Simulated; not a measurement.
Debugging a single point from an input written key by key of AlFGeH2O, SMILES [F][GeH]1[O][AlH]1 (unnamed code's Python interface).

The script, `run_deck.py`:
```python
"""Run AlFGeH2O from an input written out key by key."""

import dft as az
import numpy as np

deck = {
    "crystal": {
        "periodic": [False, False, False],
        "atoms": [
            {"symbol": "F", "position_ang": [1.2622, -1.6247, 0.9505]},
            {"symbol": "Ge", "position_ang": [0.8043, -0.3625, -0.258]},
            {"symbol": "O", "position_ang": [-0.9371, -0.5861, -0.7957]},
            {"symbol": "Al", "position_ang": [-1.1027, 0.9549, 0.1703]},
            {"symbol": "H", "position_ang": [1.7221, -0.2642, -1.524]},
            {"symbol": "H", "position_ang": [-1.7067, 1.8186, 1.4108]},
        ],
    },
    "basis": {"gaussian": {"orbitals": "def2-SVP"}},
    "hamiltonian": {"xc": "pbe0"},
    "output": {"forces": True},
}
session = az.Session.from_dict(deck)
summary = session.plan(threads=1).execute().report

for key in ("converged", "total_energy", "reference_energy_ev", "n_frozen", "n_occupied", "n_virtual"):
    print(f"{key:22s} {summary[key]}")
symbols = ["F", "Ge", "O", "Al", "H", "H"]
state = summary["mean_field"]["state"]
print(f"mean field: {state['energy']['hartree']:.7f} Ha, <S^2> = {abs(state['spin_squared']):.4f}, stability: {state.get('stability', {}).get('kind')}")

forces = np.array(summary["forces_ev_ang"])
print("largest force", round(float(np.linalg.norm(forces, axis=1).max()), 4), "eV/A, rms", round(float(np.sqrt((forces ** 2).mean())), 4))
charges = summary["charge_distribution"]
dipole = np.array(charges["dipole_moment_e_ang"]) * 4.803205
print("dipole (D): {:.3f} {:.3f} {:.3f}, length {:.3f}".format(*dipole, np.linalg.norm(dipole)))
print("atom  Mulliken   Lowdin")
for symbol, m, l in zip(symbols, charges["mulliken_charges_e"], charges["lowdin_charges_e"]):
    print(f"{symbol:4s} {m:9.3f} {l:8.3f}")
```

```console
$ python run_deck.py
converged              True
Traceback (most recent call last):
  File "run_deck.py", line 26, in <module>
    print(f"{key:22s} {summary[key]}")
                       ~~~~~~~^^^^^
KeyError: 'total_energy'
```

What is wrong, and how is it mended?

The fault: the report has no such key (the free energy stands under free_energy_ev). The correction:

```diff
--- before
+++ after
@@ -24,3 +24,3 @@
 
-for key in ("converged", "total_energy", "reference_energy_ev", "n_frozen", "n_occupied", "n_virtual"):
+for key in ("converged", "free_energy_ev", "reference_energy_ev", "n_frozen", "n_occupied", "n_virtual"):
     print(f"{key:22s} {summary[key]}")
```

With that change:

Output of `python run_deck.py`:
```text
converged              True
free_energy_ev         -67884.09330938174
reference_energy_ev    -67884.09330938174
n_frozen               0
n_occupied             [32, 32]
n_virtual              [56, 56]
mean field: -2494.6944156 Ha, <S^2> = 0.0000, stability: minimum
largest force 1.8328 eV/A, rms 0.7929
dipole (D): -1.752 3.784 -0.859, length 4.258
atom  Mulliken   Lowdin
F       -0.410   -0.080
Ge       0.590    0.014
O       -0.589   -0.088
Al       0.578    0.293
H       -0.074   -0.051
H       -0.096   -0.088
```

Notes:
- Total energies depend on the basis set; only differences at equal settings carry meaning.
- The geometry is a force-field or estimated start, not a minimum of this method, and the basis set is short of its limit.
- The Löwdin charges here are taken after orthogonalising the functions within each atom; they differ from plain Löwdin charges, and their signs can be unphysical.
- Finished in 4 s on 1 thread of Intel(R) Xeon(R) Platinum 8259CL CPU @ 2.50GHz (Skylake/Cascade Lake) (shared host), peak memory 0.24 GiB.
